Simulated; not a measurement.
# PdS2: magnetic order and moments, part 2 of 4

Aim, for PdS2: relax the cell, then find which magnetic order is lowest.

DFT PBE, scalar-relativistic, plane waves, PAW for the base; runs at other levels say so in their headings and inputs. The steps go on from the part before. Steps at another level of theory say so in their titles or inputs.

### Step 4. Full relaxation

File input.yaml:

```yaml
crystal:
  lattice:
    - [3.5670224935, 0.0, 0.0]
    - [-1.7835112467, 3.0891320952, 0.0]
    - [0.0, 0.0, 5.7775088571]
  atoms:
    - { symbol: Pd, position: [0.0, 0.0, 0.0] }
    - { symbol: S, position: [0.3333333333, 0.6666666667, 0.213600752] }
    - { symbol: S, position: [0.6666666667, 0.3333333333, 0.786399248] }
basis:
  ecutwfc: 420
kpoints:
  mp_grid: { grid: [12, 12, 6] }
hamiltonian:
  xc: pbe
scf:
  occupations: { method: gaussian, width: 0.02 }
output:
  forces: true
  stress: true
  eigenvalues: true
  write_density: true
  write_potential: true
  elf: true
  volumetric_format: npy
relax:
  adjacent_minimum: "off"
  f_tol: 0.01
  max_steps: 80
  cell: { stress_tol: 0.05 }
```

The run is started by

```bash
dft run input.yaml --threads 1 --pin off --max-ram 2560MiB --backend cpu --events-out ev --progress --plain --runs-dir out
```

Standard output:

```text
Warning: RAYON_NUM_THREADS=1 ignored (pool sized by the plan → 1); use --threads N
Engine: dft, aarch64-unknown-linux-gnu
Pseudopotentials: kind: paw
Pseudopotential: Pd, paw, valence charge 18, recommended cutoff 420 eV (normal), Pd.paw
Pseudopotential: S, paw, valence charge 6, recommended cutoff 420 eV (normal), S.paw
Functional definition: PBE
  parameter kappa = 0.804
  parameter beta = 0.06672455060314922
  exchange = pbe_x(kappa = kappa, mu = beta*pi^2/3)
  correlation = pbe_c(beta = beta)
Crystal: 3 atoms, lattice volume = 63.662 Å³
Basis set: ecut = 420 eV, 1237 PW (Γ), exchange–correlation on 48×48×80 points (8 copies of the dense FFT grid, shifted against one another)
Bands: 19, of which v1, the nominal top of the filled ones, is band 15 counted from 1 (14 counted from 0)
Symmetry: 12 space group operations
Space group: P-3m1 (ITA 164), of the structure as read, at distance tolerance 4.0e-5 Å
k-points: 100 of 864
Non-local potential: Pd, projectors of the file, l = 0: 2, l = 1: 2, l = 2: 2, l = 3: 1
Non-local potential: S, projectors of the file, l = 0: 2, l = 1: 2, l = 2: 2
PAW form: soft (Blöchl's): semilocal exchange-correlation on the pseudo side does not see the compensation charge
PAW one-centre angular grid: Pd, 590 points (default); XC on 64 Gauss nodes
PAW one-centre angular grid: S, 110 points (default); XC on 64 Gauss nodes
Initial density: superposition of atomic densities (neutral atoms: chi_scale 0, normalization atom), corrected by the library's trained network
Initial wavefunctions: pseudopotential atomic-orbital guess
Functional: x = pbe(κ = 0.804, μ = 0.2195149727645171), c = pbe(β = 0.06672455060314922)
SCF iter   1: F=—  HF=-8777.513604 eV  |F-HF|=—  |Δ(HF+E_count)|=         —  Δρ=3.23e-3  dr2=5.15e-3  ethr=1.77e-3  ⟨swp⟩=6.0  Hψ=9858  notcnv=0
preconditioner: auto → Resta (q_TF=auto, 2.407 Å⁻¹)  ε∞=6.6  [insulator: Δε(μ)=0.532 eV  Ē_g=9.199 eV  σ=0.020 eV  W_gap=1.00  n_scr=22 (ndim 8)  ℏωp=21.8 eV  f_vac=0.101  D(μ)=0.00/eV (n_scr^D=0)  ε∞_Penn≈6.6]
SCF iter   2: F=—  HF=-8777.513532 eV  |F-HF|=—  |Δ(HF+E_count)|=   7.17e-5  Δρ=1.63e-3  dr2=1.46e-3  ethr=1.72e-5  ⟨swp⟩=2.0  Hψ=4175  notcnv=0
SCF iter   3: F=—  HF=-8777.513491 eV  |F-HF|=—  |Δ(HF+E_count)|=   4.09e-5  Δρ=9.64e-4  dr2=5.35e-4  ethr=4.87e-6  ⟨swp⟩=2.1  Hψ=2813  notcnv=0
SCF iter   4: F=—  HF=-8777.513477 eV  |F-HF|=—  |Δ(HF+E_count)|=   1.41e-5  Δρ=1.58e-4  dr2=2.00e-5  ethr=1.78e-6  ⟨swp⟩=2.8  Hψ=2962  notcnv=0
SCF iter   5: F=—  HF=-8777.513399 eV  |F-HF|=—  |Δ(HF+E_count)|=   7.85e-5  Δρ=6.25e-5  dr2=2.83e-6  ethr=6.66e-8  ⟨swp⟩=2.2  Hψ=2771  notcnv=0
SCF iter   6: F=-8777.513403 eV  HF=-8777.513403 eV  |F-HF|=1.51e-7  |Δ(HF+E_count)|=   3.88e-6  Δρ=1.06e-5  dr2=8.12e-8  ethr=3.33e-10  ⟨swp⟩=7.8  Hψ=14066  notcnv=0
SCF 1 converged in 6 iterations: F = -8777.513403 eV  dr2 = 8.12e-8
relax step   1: F+E_penalty+E_count = -8777.51340281 eV  Δ(F+E_penalty+E_count) = +0.000e0 eV  max|allowed force component| = 2.321e-2 eV/Å  Δτ_max = 0.0000 Å  P = -0.161 GPa  Ω = 63.662 Å³  (6 SCF iters, dr2 threshold 1.00e-7 eV, accepted)
Crystal: 3 atoms, lattice volume = 63.897 Å³
Initial density: handed on by an earlier stage of this run
Initial wavefunctions: those handed on with the density
iter 1 solved again at ethr=9.75e-7 eV; its pass at ethr=3.10e-3 eV (dr2=2.92e-4 eV) is discarded
SCF iter   1: F=—  HF=-8777.514255 eV  |F-HF|=—  |Δ(HF+E_count)|=         —  Δρ=6.46e-4  dr2=2.12e-4  ethr=9.75e-7  ⟨swp⟩=3.1  Hψ=12102  notcnv=0
preconditioner: auto → Resta (q_TF=auto, 2.405 Å⁻¹)  ε∞=6.6  [insulator: Δε(μ)=0.534 eV  Ē_g=9.212 eV  σ=0.020 eV  W_gap=1.00  n_scr=22 (ndim 8)  ℏωp=21.8 eV  f_vac=0.111  D(μ)=0.00/eV (n_scr^D=0)  ε∞_Penn≈6.6]
SCF iter   2: F=—  HF=-8777.514143 eV  |F-HF|=—  |Δ(HF+E_count)|=   1.11e-4  Δρ=3.82e-4  dr2=4.57e-5  ethr=7.07e-7  ⟨swp⟩=2.1  Hψ=2437  notcnv=0
SCF iter   3: F=—  HF=-8777.514143 eV  |F-HF|=—  |Δ(HF+E_count)|=   2.95e-7  Δρ=1.89e-4  dr2=2.25e-5  ethr=1.52e-7  ⟨swp⟩=2.7  Hψ=3287  notcnv=0
SCF iter   4: F=—  HF=-8777.514142 eV  |F-HF|=—  |Δ(HF+E_count)|=   9.57e-7  Δρ=2.68e-5  dr2=2.63e-7  ethr=7.48e-8  ⟨swp⟩=2.4  Hψ=2452  notcnv=0
SCF iter   5: F=-8777.514142 eV  HF=-8777.514142 eV  |F-HF|=2.06e-8  |Δ(HF+E_count)|=   1.86e-7  Δρ=5.06e-6  dr2=2.31e-8  ethr=7.35e-10  ⟨swp⟩=9.8  Hψ=13423  notcnv=0
SCF 2 converged in 5 iterations: F = -8777.514142 eV  dr2 = 2.31e-8
relax step   2: F+E_penalty+E_count = -8777.51414229 eV  Δ(F+E_penalty+E_count) = -7.395e-4 eV  max|allowed force component| = 3.003e-3 eV/Å  Δτ_max = 0.0070 Å  P = +0.054 GPa  Ω = 63.897 Å³  energy of the carried Pulay correction = -3.415e-5 eV  (5 SCF iters, dr2 threshold 2.21e-7 eV, accepted)
Crystal: 3 atoms, lattice volume = 65.553 Å³
Basis set: ecut = 420 eV, 1287 PW (Γ), exchange–correlation on 48×48×80 points (8 copies of the dense FFT grid, shifted against one another)
iter 1 solved again at ethr=3.44e-5 eV; its pass at ethr=3.10e-3 eV (dr2=1.03e-2 eV) is discarded
SCF iter   1: F=—  HF=-8777.516980 eV  |F-HF|=—  |Δ(HF+E_count)|=         —  Δρ=3.80e-3  dr2=1.02e-2  ethr=3.44e-5  ⟨swp⟩=1.9  Hψ=11900  notcnv=0
preconditioner: auto → Resta (q_TF=auto, 2.395 Å⁻¹)  ε∞=6.4  [insulator: Δε(μ)=0.655 eV  Ē_g=9.239 eV  σ=0.020 eV  W_gap=1.00  n_scr=22 (ndim 8)  ℏωp=21.5 eV  f_vac=0.149  D(μ)=0.00/eV (n_scr^D=0)  ε∞_Penn≈6.4]
SCF iter   2: F=—  HF=-8777.516075 eV  |F-HF|=—  |Δ(HF+E_count)|=   9.05e-4  Δρ=2.33e-3  dr2=2.01e-3  ethr=3.39e-5  ⟨swp⟩=2.1  Hψ=2836  notcnv=0
SCF iter   3: F=—  HF=-8777.515893 eV  |F-HF|=—  |Δ(HF+E_count)|=   1.83e-4  Δρ=1.13e-3  dr2=6.09e-4  ethr=6.70e-6  ⟨swp⟩=2.1  Hψ=2827  notcnv=0
SCF iter   4: F=—  HF=-8777.515892 eV  |F-HF|=—  |Δ(HF+E_count)|=   3.37e-7  Δρ=4.90e-4  dr2=1.11e-4  ethr=2.03e-6  ⟨swp⟩=1.0  Hψ=1902  notcnv=0
SCF iter   5: F=—  HF=-8777.515852 eV  |F-HF|=—  |Δ(HF+E_count)|=   4.03e-5  Δρ=1.05e-4  dr2=5.91e-6  ethr=3.68e-7  ⟨swp⟩=1.8  Hψ=2359  notcnv=0
SCF iter   6: F=-8777.515853 eV  HF=-8777.515853 eV  |F-HF|=3.22e-8  |Δ(HF+E_count)|=   8.15e-7  Δρ=1.15e-5  dr2=1.21e-7  ethr=4.26e-10  ⟨swp⟩=8.4  Hψ=14389  notcnv=0
SCF 3 converged in 6 iterations: F = -8777.515853 eV  dr2 = 1.21e-7
relax step   3: F+E_penalty+E_count = -8777.51585295 eV  Δ(F+E_penalty+E_count) = -1.711e-3 eV  max|allowed force component| = 5.381e-2 eV/Å  Δτ_max = 0.0371 Å  P = +0.498 GPa  Ω = 65.553 Å³  energy of the carried Pulay correction = -2.721e-4 eV  (6 SCF iters, dr2 threshold 1.28e-7 eV, accepted)
[... from here on, the SCF cycles and remarks between the steps are left out ...]
relax step   4: F+E_penalty+E_count = -8777.51611692 eV  Δ(F+E_penalty+E_count) = -2.640e-4 eV  max|allowed force component| = 2.768e-2 eV/Å  Δτ_max = 0.0021 Å  P = +0.147 GPa  Ω = 65.828 Å³  energy of the carried Pulay correction = -3.111e-4 eV  (5 SCF iters, dr2 threshold 3.00e-7 eV, accepted)
relax step   5: F+E_penalty+E_count = -8777.51681445 eV  Δ(F+E_penalty+E_count) = -6.975e-4 eV  max|allowed force component| = 1.015e-2 eV/Å  Δτ_max = 0.0268 Å  P = +0.220 GPa  Ω = 67.171 Å³  energy of the carried Pulay correction = -4.988e-4 eV  (6 SCF iters, dr2 threshold 1.40e-7 eV, accepted)
relax step   6: F+E_penalty+E_count = -8777.51693397 eV  Δ(F+E_penalty+E_count) = -1.195e-4 eV  max|allowed force component| = 7.943e-3 eV/Å  Δτ_max = 0.0091 Å  P = +0.058 GPa  Ω = 67.747 Å³  energy of the carried Pulay correction = -5.783e-4 eV  (5 SCF iters, dr2 threshold 1.95e-7 eV, accepted)
relax step   7: F+E_penalty+E_count = -8777.51693944 eV  Δ(F+E_penalty+E_count) = -5.472e-6 eV  max|allowed force component| = 1.141e-4 eV/Å  Δτ_max = 0.0005 Å  P = -0.000 GPa  Ω = 67.764 Å³  energy of the carried Pulay correction = -5.806e-4 eV  (4 SCF iters, dr2 threshold 9.84e-9 eV, accepted)
relax step   8: F+E_penalty+E_count = -8777.51784963 eV  Δ(F+E_penalty+E_count) = -9.102e-4 eV  max|allowed force component| = 2.588e-4 eV/Å  Δτ_max = 0.0000 Å  P = +0.020 GPa  Ω = 67.764 Å³  stress off target by 6.06e-2 GPa  SCF on the basis re-selected at this cell (its energy is not comparable with the rows above)  (7 SCF iters)
relax step   9: F+E_penalty+E_count = -8777.51794283 eV  Δ(F+E_penalty+E_count) = -9.319e-5 eV  max|allowed force component| = 1.187e-3 eV/Å  Δτ_max = 0.0066 Å  P = +0.015 GPa  Ω = 68.159 Å³  energy of the carried Pulay correction = -5.177e-5 eV  (6 SCF iters, dr2 threshold 9.17e-9 eV, accepted)
relax step  10: F+E_penalty+E_count = -8777.51798719 eV  Δ(F+E_penalty+E_count) = -4.436e-5 eV  max|allowed force component| = 1.113e-2 eV/Å  Δτ_max = 0.0312 Å  P = +0.067 GPa  Ω = 69.994 Å³  energy of the carried Pulay correction = -3.191e-4 eV  (9 SCF iters, accepted)
relax step  11: F+E_penalty+E_count = -8777.51798453 eV  Δ(F+E_penalty+E_count) = +2.655e-6 eV  max|allowed force component| = 7.287e-4 eV/Å  Δτ_max = 0.0007 Å  P = +0.004 GPa  Ω = 70.099 Å³  energy of the carried Pulay correction = -3.360e-4 eV  (5 SCF iters, dr2 threshold 1.13e-8 eV, accepted)
iter 1 solved again at ethr=3.65e-7 eV; its pass at ethr=3.10e-3 eV (dr2=1.10e-4 eV) is discarded
SCF iter   1: F=—  HF=-8777.517595 eV  |F-HF|=—  |Δ(HF+E_count)|=         —  Δρ=1.51e-4  dr2=4.86e-7  ethr=3.65e-7  ⟨swp⟩=3.0  Hψ=15608  notcnv=0
preconditioner: auto → Resta (q_TF=auto, 2.368 Å⁻¹)  ε∞=6.2  [insulator: Δε(μ)=0.890 eV  Ē_g=9.150 eV  σ=0.020 eV  W_gap=1.00  n_scr=22 (ndim 8)  ℏωp=20.8 eV  f_vac=0.204  D(μ)=0.00/eV (n_scr^D=0)  ε∞_Penn≈6.2]
SCF iter   2: F=—  HF=-8777.518103 eV  |F-HF|=—  |Δ(HF+E_count)|=   5.08e-4  Δρ=7.59e-5  dr2=1.15e-7  ethr=1.62e-9  ⟨swp⟩=2.2  Hψ=3018  notcnv=0
SCF iter   3: F=—  HF=-8777.518279 eV  |F-HF|=—  |Δ(HF+E_count)|=   1.76e-4  Δρ=4.98e-6  dr2=1.12e-8  ethr=3.84e-10  ⟨swp⟩=2.1  Hψ=3090  notcnv=0
SCF iter   4: F=—  HF=-8777.518280 eV  |F-HF|=—  |Δ(HF+E_count)|=   2.52e-7  Δρ=1.89e-6  dr2=1.86e-9  ethr=3.72e-11  ⟨swp⟩=2.0  Hψ=2631  notcnv=0
SCF iter   5: F=—  HF=-8777.518280 eV  |F-HF|=—  |Δ(HF+E_count)|=   4.82e-8  Δρ=5.76e-7  dr2=2.13e-10  ethr=6.20e-12  ⟨swp⟩=2.4  Hψ=2607  notcnv=0
SCF iter   6: F=-8777.518280 eV  HF=-8777.518280 eV  |F-HF|=3.82e-11  |Δ(HF+E_count)|=   3.77e-9  Δρ=1.28e-7  dr2=2.74e-11  ethr=1.00e-12  ⟨swp⟩=5.1  Hψ=9893  notcnv=0
SCF 12 converged in 6 iterations: F = -8777.518280 eV  dr2 = 2.74e-11
relax step  12: F+E_penalty+E_count = -8777.51827966 eV  Δ(F+E_penalty+E_count) = -2.951e-4 eV  max|allowed force component| = 6.045e-4 eV/Å  Δτ_max = 0.0000 Å  P = -0.002 GPa  Ω = 70.099 Å³  stress off target by 4.73e-3 GPa  SCF on the basis re-selected at this cell (its energy is not comparable with the rows above)  (6 SCF iters)
basis re-selected at this cell: Δ(F+E_penalty+E_count) = -2.951e-4 eV, ΔP = -0.006 GPa vs the last step (what re-selecting the basis moved, of the pressure what is left beyond the Pulay correction that the steps carried, after the strain that the cell walked since its last selection, with what the two solves' SCF thresholds leave and, on support functions, any second-order correction that the steps lacked; it is no measure of the basis error at this ecutwfc). This SCF's stress stands 4.73e-3 GPa from its target on what of the cell is left free (relax.cell.stress_tol is 5.00e-2 GPa) and its largest allowed force component is 6.05e-4 eV/Å (relax.f_tol is 1.00e-2 eV/Å): within both
SCF converged after 6 iterations
Free energy (F): -8777.518280 eV
Harris-Foulkes:  -8777.518280 eV  (|F-HF|=3.82e-11)
Internal energy: -8777.518280 eV  (E = F + TS)
E sigma→0 (E₀):  -8777.518280 eV
Fermi energy:    6.319804 eV
--- Per-component energies (eV) ---
  E_band       = -401.955533
  E_kinetic    = 722.134656
  E_local      = -4590.073040  (includes V_loc(G=0)·N_el)
  E_nonlocal   = 272.216738
  E_hartree    = 1957.387524
  E_xc         = -361.543028
  E_vxc        = -384.716749  (∫ρ·V_xc dr)
  E_paw        = -4948.800967  (= ΣΔE_a)
  E_vpaw       = -336.292134  (= ΣTr[D̂ρ^β])
  E_aug_tail   = 0.000207  (compensation charges beyond the density's cutoff)
  E_ewald      = -1828.840370
  E_smearing   = -0.000000  (= −TS)
  E_closure    = 0.000000  (closes the sum)
  Σ components = -8777.518280   (vs F -8777.518280, Δ=0.00e0)
--- Forces (eV/Å), atoms counted from 1 ---
  atom   1  Pd     0.00000000     0.00000000     0.00000000
  atom   2  S      0.00000000    -0.00000000     0.00060453
  atom   3  S     -0.00000000     0.00000000    -0.00060453
  max |Σ_I F_I| component: 5.24e-31 eV/Å
--- Stress (GPa, compression-positive) ---
       -0.004732       0.000000       0.000000
       -0.000000      -0.004732      -0.000000
        0.000000      -0.000000       0.004118
  P = ⅓ Tr σ = -0.0018 GPa (-0.018 kbar)
--- Band table (eV; the first three rows and the last of 100) ---
  k-point 0: bands = ["-79.2890", "-45.0021", "-45.0021", "-44.9144", "-7.7523", "-5.8832", "0.6224", "0.6224", "0.7581", "2.7931", "2.7931", "4.6526", "5.6190", "5.7090", "5.7090", "8.2545", "8.2545", "11.7438", "12.0806"]
  k-point 1: bands = ["-79.2890", "-45.0021", "-45.0021", "-44.9144", "-7.7440", "-5.9018", "0.6227", "0.6227", "0.8138", "2.7929", "2.7929", "4.6683", "5.4837", "5.7049", "5.7049", "8.2630", "8.2630", "11.8840", "12.2065"]
  k-point 2: bands = ["-79.2890", "-45.0021", "-45.0021", "-44.9144", "-7.7269", "-5.9393", "0.6232", "0.6232", "0.9302", "2.7926", "2.7926", "4.7248", "5.1927", "5.6968", "5.6968", "8.2801", "8.2801", "12.0222", "12.7389"]
  k-point 99: bands = ["-79.2881", "-45.0146", "-45.0146", "-44.9118", "-6.0962", "-6.0962", "0.9262", "0.9262", "1.4486", "2.3312", "2.3312", "3.1462", "3.6303", "4.6295", "4.6295", "7.4422", "7.4422", "14.0807", "14.1750"]
--- Relaxed structure (10 steps of the walk, 10 accepted, 2 SCFs on fresh bases) ---
  F+E_penalty+E_count = -8777.51827966 eV   max|allowed force component| = 6.045e-4 eV/Å   (the final SCF, on the basis selected at the relaxed cell)
  cell:  # Å, volume = 70.0993 Å³
    - [3.5546698712572287, -2.8767613968634333e-11, 1.3902064354453085e-17]
    - [-1.7773349356037011, 3.078434410590304, 1.3902064354115382e-17]
    - [2.251718347385094e-17, 3.900090581869942e-17, 6.405966682650019]
  atoms:
    - { symbol: Pd, position: [-6.72761891452226e-34, -8.936165569715752e-34, -1.5012728832470759e-19] }
    - { symbol: S, position: [0.33333333333333326, 0.6666666666666664, 0.1935044697533794] }
    - { symbol: S, position: [0.6666666666666666, 0.33333333333333326, 0.8064955302466206] }
```

Wall time 90 s (1 thread of Arm Neoverse V1, shared host); peak memory 0.41 GiB.

Relaxation path:

| step | energy from step 1 (eV/cell) | largest force component (eV/Å) | pressure (GPa) | volume (Å³) |
| --- | --- | --- | --- | --- |
| 1 | 0.0000 | 0.0232 | -0.16 | 63.66 |
| 2 | -0.0007 | 0.0030 | 0.05 | 63.90 |
| 3 | -0.0024 | 0.0538 | 0.50 | 65.55 |
| 4 | -0.0027 | 0.0277 | 0.15 | 65.83 |
| 5 | -0.0034 | 0.0102 | 0.22 | 67.17 |
| 6 | -0.0035 | 0.0079 | 0.06 | 67.75 |
| 7 | -0.0035 | 0.0001 | 0.00 | 67.76 |
| 8 | -0.0044 | 0.0003 | 0.02 | 67.76 |
| 9 | -0.0045 | 0.0012 | 0.02 | 68.16 |
| 10 | -0.0046 | 0.0111 | 0.07 | 69.99 |
| 11 | -0.0046 | 0.0007 | 0.00 | 70.10 |
| 12 | -0.0049 | 0.0006 | 0.00 | 70.10 |

Step 1 is the start. Steps 8, 12 each repeat the geometry before them on a plane-wave basis chosen anew, so the energy can jump there without any move.

|  | before | after | change |
| --- | --- | --- | --- |
| a (Å) | 3.567 | 3.555 | -0.3 % |
| b (Å) | 3.567 | 3.555 | -0.3 % |
| c (Å) | 5.778 | 6.406 | +10.9 % |
| volume (Å³/atom) | 21.22 | 23.37 | +10.1 % |
| shortest distance (Å) | 2.401 | 2.398 | -0.1 % |
| space group (0.01 Å) | P-3m1 | P-3m1 | same |

The end holds layers, chains or molecules that no bond joins, and this functional has no dispersion term, so the space between them comes out too large.

The run keeps the 12 symmetry operations of the start, so it could not have lowered the symmetry.

Density in a lattice plane of the grid's cell (edges 3.55 and 6.41 Å, at 0.333 of the third edge), which holds S.

Ten even steps from ' ' (0.01 e/Å³) to '@' (1.10 e/Å³):
```
::--====--::--====++++==----
::::::::::--++##%%%%%%%%**==
::......::--**@@%%++**@@%%++
::..  ....--**@@##::--%%%%++
..      ..::++@@@@%%%%@@##==
..        ..--++%%@@@@##==::
            ..::--====--::..
                ........    
                            
                            
                            
                            
                            
..........                  
..::----::..              ..
::--====--::..            ..
::==++++--::..            ..
::==++==--::..          ....
::==++++--::....      ......
--==++++--::::....::::..::::
```
Columns run along the first of these edges and rows up along the second, over one cell in 14 and 20 even steps from the bottom left corner. Atoms in the plane (fractional): S at (0.67, 0.81).

ELF in the same plane.

Values, 12 rows by 6 columns:
```
0.28 0.22 0.28 0.77 0.68 0.77
0.55 0.14 0.56 0.79 0.04 0.79
0.59 0.07 0.59 0.85 0.47 0.85
0.44 0.02 0.45 0.89 0.95 0.89
0.11 0.01 0.11 0.64 0.80 0.64
0.01 0.01 0.01 0.04 0.11 0.03
0.11 0.28 0.11 0.01 0.01 0.01
0.44 0.66 0.44 0.05 0.01 0.05
0.59 0.78 0.59 0.09 0.01 0.09
0.56 0.76 0.55 0.11 0.02 0.11
0.28 0.36 0.28 0.10 0.05 0.10
0.17 0.26 0.17 0.26 0.40 0.26
```
Columns run along the first of these edges and rows up along the second, over one cell in 6 and 12 even steps from the bottom left corner. Atoms in the plane (fractional): S at (0.67, 0.81).

Both are smooth fields of the valence electrons: close to the nuclei they are not physical.

Maxima of ELF outside the ion cores: 0.95 beside S, off the lines to its neighbours, 0.9 Å from S; 0.88 in the shell around S, 0.7 Å from S.

(Continued in part 3 of 4.)
